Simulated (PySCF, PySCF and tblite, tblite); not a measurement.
# C5H8AlAsO: a path driven as pyramidal inversion, and NMR exchange

Aim: the barrier and rate of pyramidal inversion in C5H8AlAsO (`C#C/C=C/O[CH2][AlH][AsH2]`), and what it does to NMR lines.

Computed with tblite 0.8.0 (tight binding) and PySCF 2.14.0 (DFT, with response routines of our own); each step states its level. Atoms count from 0 throughout.

## Step 1: The starting structure

16 atoms, charge 0, multiplicity 1; geometry from: force field or distance geometry start.

Bonds of the start (Å): Al6–As7 2.44, Al6–H13 1.60, As7–H14 1.57, As7–H15 1.55, C0–C1 1.21, C0–H8 1.05, C1–C2 1.43, C2–C3 1.35, C2–H9 1.08, C3–H10 1.07, C3–O4 1.40, C5–Al6 1.98, C5–H11 1.11, C5–H12 1.11, O4–C5 1.43.

## Step 2: GFN2-xTB relaxation, start minimum

The job: settings as JSON, then the geometry in Å.

```
{"job": {"xc": "GFN2-xTB", "basis": "xTB", "kind": "relax"}, "charge": 0, "multiplicity": 1}
C      4.806500     0.953400    -0.303300
C      3.714200     0.509400    -0.019500
C      2.441600    -0.037500     0.343600
C      1.381200     0.148900    -0.463700
O      0.143600    -0.391700    -0.087700
C     -1.006000    -0.224500    -0.920500
Al    -2.556000    -1.115100    -0.062200
As    -4.520600     0.198500     0.555300
H      5.750000     1.349300    -0.558300
H      2.323300    -0.588700     1.268900
H      1.480400     0.694100    -1.384200
H     -0.828700    -0.687200    -1.911500
H     -1.234600     0.857800    -1.028200
H     -2.510800    -2.687800     0.232400
H     -5.357500    -0.390800    -0.633700
H     -4.034100     1.420700    -0.271900
```

Started as:

```sh
> OMP_NUM_THREADS=1 python ens_run.py task.json out
```

This one command runs the whole study; its stages follow in the order run.

The log of the run:

```text
step      E/eV     max force
  0    -602.50232    1.525
  1    -602.57044    1.683
  2    -602.58483    2.306
  3    -602.64883    0.488
  4    -602.67571    0.450
  5    -602.69810    0.514
  6    -602.72302    0.697
  7    -602.74351    0.444
  8    -602.75733    0.290
  9    -602.76838    0.310
 10    -602.78151    0.316
 11    -602.79532    0.313
 12    -602.80522    0.219
 13    -602.81169    0.214
 14    -602.81827    0.208
 15    -602.82741    0.268
 16    -602.83738    0.233
 17    -602.84515    0.203
 18    -602.85155    0.185
 19    -602.86058    0.289
 20    -602.87786    0.434
 21    -602.90861    0.628
 22    -602.94248    0.750
 23    -602.99015    0.641
 24    -603.06364    0.611
 25    -603.09989    0.521
 26    -603.16053    0.732
 27    -603.18697    0.665
 28    -603.19350    0.739
 29    -603.23283    0.536
 30    -603.24687    0.328
 31    -603.26900    0.273
 32    -603.27769    0.285
 33    -603.29477    0.255
 34    -603.30727    0.238
 35    -603.31902    0.253
 36    -603.32718    0.270
 37    -603.33509    0.197
 38    -603.34097    0.173
 39    -603.34651    0.188
 40    -603.35137    0.158
 41    -603.35611    0.185
 42    -603.36131    0.165
 43    -603.36718    0.225
 44    -603.37409    0.229
 45    -603.38247    0.276
 46    -603.39161    0.240
 47    -603.40036    0.309
 48    -603.40837    0.367
 49    -603.41507    0.269
 50    -603.41994    0.202
 51    -603.42391    0.173
 52    -603.42771    0.223
 53    -603.43240    0.281
 54    -603.43911    0.266
 55    -603.44723    0.247
 56    -603.45442    0.189
 57    -603.45952    0.273
 58    -603.46288    0.319
 59    -603.46688    0.184
 60    -603.47119    0.180
 61    -603.47838    0.168
 62    -603.48246    0.149
 63    -603.48571    0.174
 64    -603.48721    0.087
 65    -603.48837    0.112
 66    -603.48925    0.087
 67    -603.49002    0.098
 68    -603.49113    0.065
 69    -603.49242    0.143
 70    -603.49368    0.102
 71    -603.49496    0.074
 72    -603.49593    0.070
 73    -603.49651    0.067
 74    -603.49687    0.051
 75    -603.49711    0.036
 76    -603.49734    0.037
 77    -603.49760    0.039
 78    -603.49787    0.052
 79    -603.49823    0.054
 80    -603.49873    0.061
 81    -603.49941    0.067
 82    -603.50020    0.070
 83    -603.50104    0.069
 84    -603.50194    0.098
 85    -603.50301    0.111
 86    -603.50437    0.099
 87    -603.50592    0.121
 88    -603.50752    0.115
 89    -603.50914    0.091
 90    -603.51067    0.106
 91    -603.51196    0.073
 92    -603.51302    0.076
 93    -603.51407    0.094
 94    -603.51531    0.094
 95    -603.51674    0.093
 96    -603.51812    0.080
 97    -603.51920    0.081
 98    -603.51974    0.130
 99    -603.52123    0.095
100    -603.52255    0.052
101    -603.52358    0.057
102    -603.52396    0.044
103    -603.52424    0.043
104    -603.52453    0.041
105    -603.52489    0.040
106    -603.52516    0.037
107    -603.52543    0.043
108    -603.52571    0.037
109    -603.52600    0.037
110    -603.52630    0.034
111    -603.52655    0.039
112    -603.52673    0.036
113    -603.52688    0.035
114    -603.52706    0.034
115    -603.52731    0.031
116    -603.52751    0.032
117    -603.52771    0.031
118    -603.52788    0.029
119    -603.52808    0.028
120    -603.52830    0.032
121    -603.52854    0.037
122    -603.52882    0.039
123    -603.52912    0.036
124    -603.52937    0.031
125    -603.52956    0.028
126    -603.52968    0.022
127    -603.52978    0.030
128    -603.52986    0.048
129    -603.52994    0.039
130    -603.53003    0.028
131    -603.53012    0.022
132    -603.53016    0.021
133    -603.53021    0.020
134    -603.53025    0.016
135    -603.53029    0.017
136    -603.53033    0.019
137    -603.53038    0.016
138    -603.53042    0.016
139    -603.53047    0.017
140    -603.53052    0.020
141    -603.53056    0.015
142    -603.53059    0.013
143    -603.53062    0.013
144    -603.53065    0.014
145    -603.53068    0.010
146    -603.53070    0.012
147    -603.53072    0.010
148    -603.53074    0.011
149    -603.53076    0.013
150    -603.53079    0.012
151    -603.53081    0.017
152    -603.53085    0.018
153    -603.53091    0.025
154    -603.53099    0.024
155    -603.53106    0.024
156    -603.53114    0.025
157    -603.53123    0.031
158    -603.53136    0.038
159    -603.53154    0.037
160    -603.53169    0.030
161    -603.53182    0.031
162    -603.53194    0.041
163    -603.53209    0.047
164    -603.53229    0.045
165    -603.53245    0.040
166    -603.53261    0.043
167    -603.53276    0.037
168    -603.53301    0.030
169    -603.53314    0.026
170    -603.53330    0.029
171    -603.53337    0.026
172    -603.53344    0.014
173    -603.53349    0.014
174    -603.53353    0.011
175    -603.53354    0.009
176    -603.53357    0.013
177    -603.53359    0.015
178    -603.53361    0.014
179    -603.53363    0.011
180    -603.53365    0.011
181    -603.53368    0.012
182    -603.53370    0.015
183    -603.53373    0.014
184    -603.53376    0.015
185    -603.53380    0.016
186    -603.53386    0.020
187    -603.53392    0.021
188    -603.53399    0.021
189    -603.53405    0.017
190    -603.53411    0.028
191    -603.53413    0.068
192    -603.53416    0.015
193    -603.53419    0.025
194    -603.53423    0.034
195    -603.53427    0.019
196    -603.53429    0.010
197    -603.53431    0.019
198    -603.53434    0.026
199    -603.53437    0.023
200    -603.53440    0.012
201    -603.53442    0.009
202    -603.53443    0.015
203    -603.53444    0.014
204    -603.53446    0.009
205    -603.53447    0.008
206    -603.53448    0.014
207    -603.53450    0.016
208    -603.53451    0.010
209    -603.53453    0.011
210    -603.53454    0.014
211    -603.53456    0.022
212    -603.53459    0.022
213    -603.53461    0.013
214    -603.53464    0.015
215    -603.53467    0.024
216    -603.53471    0.030
217    -603.53475    0.024
218    -603.53480    0.014
219    -603.53484    0.019
220    -603.53490    0.032
221    -603.53496    0.038
222    -603.53502    0.026
223    -603.53508    0.024
224    -603.53513    0.029
225    -603.53519    0.036
226    -603.53526    0.031
227    -603.53532    0.027
228    -603.53537    0.019
229    -603.53540    0.018
230    -603.53543    0.015
231    -603.53545    0.013
232    -603.53547    0.022
233    -603.53550    0.024
234    -603.53553    0.017
235    -603.53555    0.015
236    -603.53558    0.014
237    -603.53560    0.017
238    -603.53561    0.009
239    -603.53562    0.006
240    -603.53562    0.011
241    -603.53563    0.016
242    -603.53565    0.016
243    -603.53566    0.010
244    -603.53566    0.005
245    -603.53566    0.003
246    -603.53567    0.004
247    -603.53567    0.004
248    -603.53567    0.004
249    -603.53567    0.003
250    -603.53567    0.003
251    -603.53567    0.003
```

The energy fell by 1.033 eV, and the atoms moved 1.00 Å (root mean square).

## Step 3: Relaxed scan, inversion

The job: settings as JSON, then the geometry in Å.

```
{"job": {"xc": "GFN2-xTB", "basis": "xTB", "coordinate": [["t", [15, 6, 14, 7], 0.3333333333333333], ["t", [6, 14, 15, 7], 0.3333333333333333], ["t", [14, 15, 6, 7], 0.3333333333333333]], "kind": "drive"}, "charge": 0, "multiplicity": 1}
C      4.357603     0.655578     0.328534
C      3.189704     0.374930     0.321489
C      1.824453     0.037917     0.343775
C      1.031223     0.172677    -0.718714
O     -0.283973    -0.150734    -0.677503
C     -1.120352    -0.031549    -1.902770
Al    -1.992758    -0.743879    -0.233092
As    -3.398995     0.472767     1.287055
H      5.377174     0.900670     0.330188
H      1.424399    -0.346873     1.273492
H      1.392702     0.551340    -1.668206
H     -0.675428    -0.665135    -2.677492
H     -1.067380     1.008210    -2.248860
H     -1.825018    -2.291226    -0.217340
H     -4.180236    -0.820984     1.230774
H     -4.060716     0.885234    -0.016264
```

The log of the run:

```text
point  coordinate     E/eV
  0    -47.800     -603.35492
  1    -33.600     -602.94908
  2    -17.400     -602.63219
  3     -0.100     -602.43898
  4     17.500     -602.62920
  5     33.100     -603.01689
  6     47.200     -603.37563
  7     59.000     -603.52830
```

The highest point is number 3, 21.1 kcal/mol above the first.

## Step 4: Nudged elastic band, leg 1

The job, as its differences from that of step 3:

```diff
@@ -1,2 +1,2 @@
-{"job": {"xc": "GFN2-xTB", "basis": "xTB", "coordinate": [["t", [15, 6, 14, 7], 0.3333333333333333], ["t", [6, 14, 15, 7], 0.3333333333333333], ["t", [14, 15, 6, 7], 0.3333333333333333]], "kind": "drive"}, "charge": 0, "multiplicity": 1}
+{"job": {"xc": "GFN2-xTB", "basis": "xTB", "kind": "neb"}, "charge": 0, "multiplicity": 1}
 C      4.357603     0.655578     0.328534
```

The log of the run:

```text
image   E - E0 / eV
  0       0.0000
  1       0.0120
  2       0.0310
  3       0.0644
  4       1.1123
  5       0.0978
  6       0.0052
```

The run did not converge, so its numbers are no properties of the molecule.

## Step 5: Saddle search, leg 1

The job: settings as JSON, then the geometry in Å.

```
{"job": {"xc": "GFN2-xTB", "basis": "xTB", "kind": "saddle"}, "charge": 0, "multiplicity": 1}
C      4.092677     0.911378     0.884136
C      2.950166     0.559441     0.767053
C      1.615638     0.127906     0.659701
C      0.962756     0.092900    -0.501099
O     -0.317524    -0.343604    -0.592818
C     -1.023417    -0.295705    -1.906753
Al    -1.999353    -1.070192    -0.340105
As    -3.186209     0.112374     1.250303
H      5.090650     1.217921     0.983551
H      1.123079    -0.188173     1.570990
H      1.419312     0.405304    -1.434143
H     -0.440242    -0.881783    -2.626405
H     -1.032237     0.746432    -2.246881
H     -1.857661    -2.596425    -0.295988
H     -4.581653    -0.041803     1.700591
H     -2.815982     1.244030     2.127866
```

The log of the run:

```text
step      E/eV     max force
  0    -602.43898   0.0584
  1    -602.44055   0.0365
  2    -602.44149   0.0447
  3    -602.44194   0.0425
  4    -602.44155   0.1077
  5    -602.44208   0.0252
  6    -602.44216   0.0037
lowest wavenumbers (cm-1): -584.6 27.3 62.9 83.0 95.5 121.6
```

Point group C1; 1 imaginary mode, 585i cm⁻¹, carried by H14, H15. Steps downhill from it reached both ends.

## Step 6: Shieldings, start: BHandHLYP/pcSseg-1

The job: settings as JSON, then the geometry in Å.

```
{"job": {"kind": "nmr", "xc": "BHandHLYP", "basis": "pcSseg-1", "pop": false}, "charge": 0, "multiplicity": 1}
C      4.357603     0.655578     0.328534
C      3.189704     0.374930     0.321489
C      1.824453     0.037917     0.343775
C      1.031223     0.172677    -0.718714
O     -0.283973    -0.150734    -0.677503
C     -1.120352    -0.031549    -1.902770
Al    -1.992758    -0.743879    -0.233092
As    -3.398995     0.472767     1.287055
H      5.377174     0.900670     0.330188
H      1.424399    -0.346873     1.273492
H      1.392702     0.551340    -1.668206
H     -0.675428    -0.665135    -2.677492
H     -1.067380     1.008210    -2.248860
H     -1.825018    -2.291226    -0.217340
H     -4.180236    -0.820984     1.230774
H     -4.060716     0.885234    -0.016264
```

The log of the run:

```text
coarse grid: 64544 points
cycle   1  E = -2748.2304205788  dE =  3.980e-01  |g| = 7.126e-01  |ddm| = 3.866e+00
cycle   2  E = -2748.2568133057  dE = -2.639e-02  |g| = 5.095e-01  |ddm| = 8.375e-01
cycle   3  E = -2748.2933938335  dE = -3.658e-02  |g| = 1.251e-01  |ddm| = 3.682e-01
cycle   4  E = -2748.2962399166  dE = -2.846e-03  |g| = 3.979e-02  |ddm| = 1.066e-01
cycle   5  E = -2748.2965139070  dE = -2.740e-04  |g| = 1.585e-02  |ddm| = 3.592e-02
cycle   6  E = -2748.2965731680  dE = -5.926e-05  |g| = 3.906e-03  |ddm| = 1.412e-02
cycle   7  E = -2748.2965766520  dE = -3.484e-06  |g| = 8.448e-04  |ddm| = 3.961e-03
final grid: 135192 points
cycle   8  E = -2748.2965884733  dE = -1.076e-08  |g| = 1.008e-03  |ddm| = 2.014e-03
cycle   9  E = -2748.2965882931  dE =  1.803e-07  |g| = 1.350e-03  |ddm| = 1.702e-03
cycle  10  E = -2748.2965886780  dE = -3.850e-07  |g| = 1.380e-04  |ddm| = 9.510e-04
cycle  11  E = -2748.2965886819  dE = -3.856e-09  |g| = 2.376e-05  |ddm| = 1.035e-04
cycle  12  E = -2748.2965886821  dE = -1.905e-10  |g| = 1.635e-05  |ddm| = 4.907e-05
converged SCF energy = -2748.2965886821

GIAO shielding tensors (ppm)
atom      isotropic    diamagn.    paramagn.     s11        s22        s33       span
  0 C       96.518     257.909    -161.392     30.191     47.033    212.329    182.138
  1 C      107.569     253.332    -145.763      2.837     12.273    307.596    304.759
  2 C       86.131     257.159    -171.029    -15.188    113.380    160.200    175.388
  3 C       13.757     251.323    -237.566    -99.246     66.914     73.603    172.850
  4 O      271.965     406.296    -134.330    192.849    293.424    329.624    136.775
  5 C      111.719     253.282    -141.563     66.914     83.075    185.168    118.253
  6 Al     425.912     795.291    -369.379    313.698    382.254    581.784    268.086
  7 As    2132.097    2879.023    -746.926   1942.671   2132.361   2321.258    378.587
  8 H       29.161      32.953      -3.792     24.994     25.099     37.391     12.397
  9 H       26.426      31.840      -5.414     22.190     26.441     30.647      8.456
 10 H       24.861      31.113      -6.251     21.814     23.311     29.459      7.645
 11 H       27.937      31.185      -3.248     24.781     25.566     33.463      8.682
 12 H       27.874      31.851      -3.977     24.822     26.008     32.792      7.970
 13 H       27.450      30.502      -3.052     22.908     25.857     33.587     10.679
 14 H       31.250      28.270       2.980     24.239     24.776     44.736     20.498
 15 H       30.822      28.431       2.391     23.579     25.635     43.252     19.672
```

Run time: 51 s. Hardware: 1 thread of Arm Neoverse N1, shared host; peak memory 0.98 GiB.

Key values: HOMO -7.84 eV, LUMO 0.03 eV; dipole 2.27 D.

## Step 7: Shieldings, saddle of leg 1: BHandHLYP/pcSseg-1

The job: settings as JSON, then the geometry in Å.

```
{"job": {"kind": "nmr", "xc": "BHandHLYP", "basis": "pcSseg-1", "pop": false}, "charge": 0, "multiplicity": 1}
C      4.000187     0.963028     0.967858
C      2.872049     0.581115     0.812438
C      1.548427     0.130392     0.661863
C      0.938601     0.058607    -0.520565
O     -0.335105    -0.388790    -0.637757
C     -1.039644    -0.313126    -1.949390
Al    -2.015262    -1.111935    -0.391589
As    -3.076018     0.104490     1.260696
H      4.985508     1.296893     1.099732
H      1.020626    -0.168751     1.559363
H      1.424119     0.349629    -1.445582
H     -0.462467    -0.891860    -2.680328
H     -1.042971     0.734515    -2.273057
H     -1.902584    -2.640534    -0.400406
H     -4.418035     0.093249     1.870777
H     -2.497431     1.203077     2.065948
```

The log of the run:

```text
coarse grid: 64544 points
cycle   1  E = -2748.1950097132  dE =  5.156e-01  |g| = 7.133e-01  |ddm| = 3.944e+00
cycle   2  E = -2748.2239818125  dE = -2.897e-02  |g| = 4.964e-01  |ddm| = 8.432e-01
cycle   3  E = -2748.2586193181  dE = -3.464e-02  |g| = 1.278e-01  |ddm| = 3.604e-01
cycle   4  E = -2748.2617042796  dE = -3.085e-03  |g| = 3.763e-02  |ddm| = 1.076e-01
cycle   5  E = -2748.2619431031  dE = -2.388e-04  |g| = 1.709e-02  |ddm| = 3.448e-02
cycle   6  E = -2748.2620129387  dE = -6.984e-05  |g| = 3.527e-03  |ddm| = 1.476e-02
cycle   7  E = -2748.2620158806  dE = -2.942e-06  |g| = 9.284e-04  |ddm| = 3.730e-03
final grid: 135192 points
cycle   8  E = -2748.2620037073  dE = -9.035e-08  |g| = 1.003e-03  |ddm| = 2.136e-03
cycle   9  E = -2748.2620036015  dE =  1.058e-07  |g| = 1.241e-03  |ddm| = 1.596e-03
cycle  10  E = -2748.2620038910  dE = -2.895e-07  |g| = 1.715e-04  |ddm| = 8.577e-04
cycle  11  E = -2748.2620038976  dE = -6.635e-09  |g| = 2.811e-05  |ddm| = 1.276e-04
cycle  12  E = -2748.2620038985  dE = -8.367e-10  |g| = 2.064e-05  |ddm| = 1.073e-04
converged SCF energy = -2748.2620038985

GIAO shielding tensors (ppm)
atom      isotropic    diamagn.    paramagn.     s11        s22        s33       span
  0 C       95.898     258.354    -162.456     30.171     45.972    211.552    181.382
  1 C      108.031     253.900    -145.870      3.359     12.636    308.097    304.739
  2 C       84.149     258.170    -174.020    -17.430    111.074    158.804    176.235
  3 C       14.755     252.705    -237.950    -98.064     68.294     74.034    172.098
  4 O      279.847     406.099    -126.252    211.264    299.291    328.986    117.722
  5 C      105.456     253.118    -147.662     56.851     82.174    177.342    120.492
  6 Al     455.989     794.123    -338.135    395.998    401.980    569.989    173.990
  7 As    1980.147    2881.665    -901.518   1628.943   1840.305   2471.193    842.250
  8 H       29.146      33.201      -4.055     24.978     25.072     37.387     12.409
  9 H       26.477      32.385      -5.908     22.072     26.555     30.805      8.733
 10 H       24.981      31.680      -6.699     22.073     23.739     29.131      7.058
 11 H       27.867      30.842      -2.975     24.684     25.176     33.742      9.057
 12 H       27.737      31.579      -3.842     24.413     25.729     33.069      8.656
 13 H       27.219      28.927      -1.708     22.995     25.403     33.259     10.263
 14 H       29.866      28.800       1.066     20.823     24.951     43.824     23.001
 15 H       29.860      32.435      -2.575     20.453     26.225     42.902     22.449
```

It took 69 s on 1 thread of Arm Neoverse N1, shared host; peak memory 0.93 GiB.

This run: HOMO -6.39 eV, LUMO -0.08 eV; dipole 2.21 D.

The fields below are evaluated on a grid from the run's orbitals.

Frontier orbitals at BHandHLYP/pcSseg-1, with the share of their density that lies nearest to each atom:

```tsv
orbital	energy (eV)	lies on
HOMO	-6.39	As7 68 %; H14, H15 about 10 % each; Al6 6 %
LUMO	-0.08	Al6 37 %; H13 17 %; As7 16 %
```

ELF in a plane through or near 8 of the atoms.

Values, 10 rows by 14 columns:
```
0.00 0.00 0.00 0.00 0.00 0.00 0.00 0.00 0.00 0.00 0.00 0.00 0.00 0.00
0.00 0.00 0.00 0.00 0.00 0.00 0.00 0.00 0.00 0.01 0.00 0.00 0.00 0.00
0.00 0.00 0.00 0.03 0.04 0.00 0.00 0.00 0.27 0.41 0.60 0.94 0.00 0.00
0.00 0.00 0.41 0.49 0.58 0.05 0.60 0.00 0.34 0.22 0.73 0.99 0.01 0.00
0.00 0.08 1.00 0.47 0.24 0.72 0.58 0.02 0.12 0.34 0.42 0.10 0.00 0.00
0.00 0.00 0.20 0.63 0.68 0.30 0.17 0.76 0.32 0.10 0.44 0.01 0.00 0.00
0.00 0.00 0.00 0.07 0.01 0.83 0.70 0.57 0.75 0.84 0.06 0.00 0.00 0.00
0.00 0.00 0.00 0.00 0.00 0.12 0.01 0.97 0.88 0.56 0.00 0.00 0.00 0.00
0.00 0.00 0.00 0.00 0.00 0.00 0.01 0.95 0.72 0.01 0.00 0.00 0.00 0.00
0.00 0.00 0.00 0.00 0.00 0.00 0.00 0.00 0.00 0.00 0.00 0.00 0.00 0.00
```
The map spans 15.6 Å across and 10.7 Å up, centred on the molecule. Atoms in the plane (x, y in Å): C0 (-4.1, 0.8), C1 (-3.0, 0.7), C3 (-0.9, -0.6), O4 (0.4, -0.7), As7 (2.9, 1.5), H8 (-5.2, 0.9), H11 (0.7, -2.8), H14 (4.2, 2.2).

log10 of the density (e/Å³) in the same plane.

Ten even steps from ' ' (-4.0) to '@' (1.6):
```
                                                        
                                                        
                                ..::::::::....          
                              ::------------::..        
        ..::::::::::..........::==++++++++++==::..      
      ..::----------::--::::::--==++********++--..      
    ..::====++++++========--::--++**##%%##**++--..      
    ::==++**************++==----++**%%@@****==--..      
    ::==**##@@##%%######**======++**####**++--::..      
    ::==++**##############++****++++****++==--..        
    ..::==++++********######%%##******++==--::..        
      ..::--========++##%%##%%%%******++==::..          
        ..::::------++******######**++==--::            
            ......--==++++++**####**++==::..            
                  ..------++**##**++==--::              
                    ..::--==++****==--::..              
                        ::--==++==--::..                
                          ..::::::..                    
                                                        
                                                        
```
The map spans 15.6 Å across and 10.7 Å up, centred on the molecule. Atoms in the plane (x, y in Å): C0 (-4.1, 0.8), C1 (-3.0, 0.7), C3 (-0.9, -0.6), O4 (0.4, -0.7), As7 (2.9, 1.5), H8 (-5.2, 0.9), H11 (0.7, -2.8), H14 (4.2, 2.2).

On the surface of density 0.002 e/bohr³ the electrostatic potential runs from -1.05 V near As7 to 2.03 V near Al6.

(Continued in part 2 of 2.)
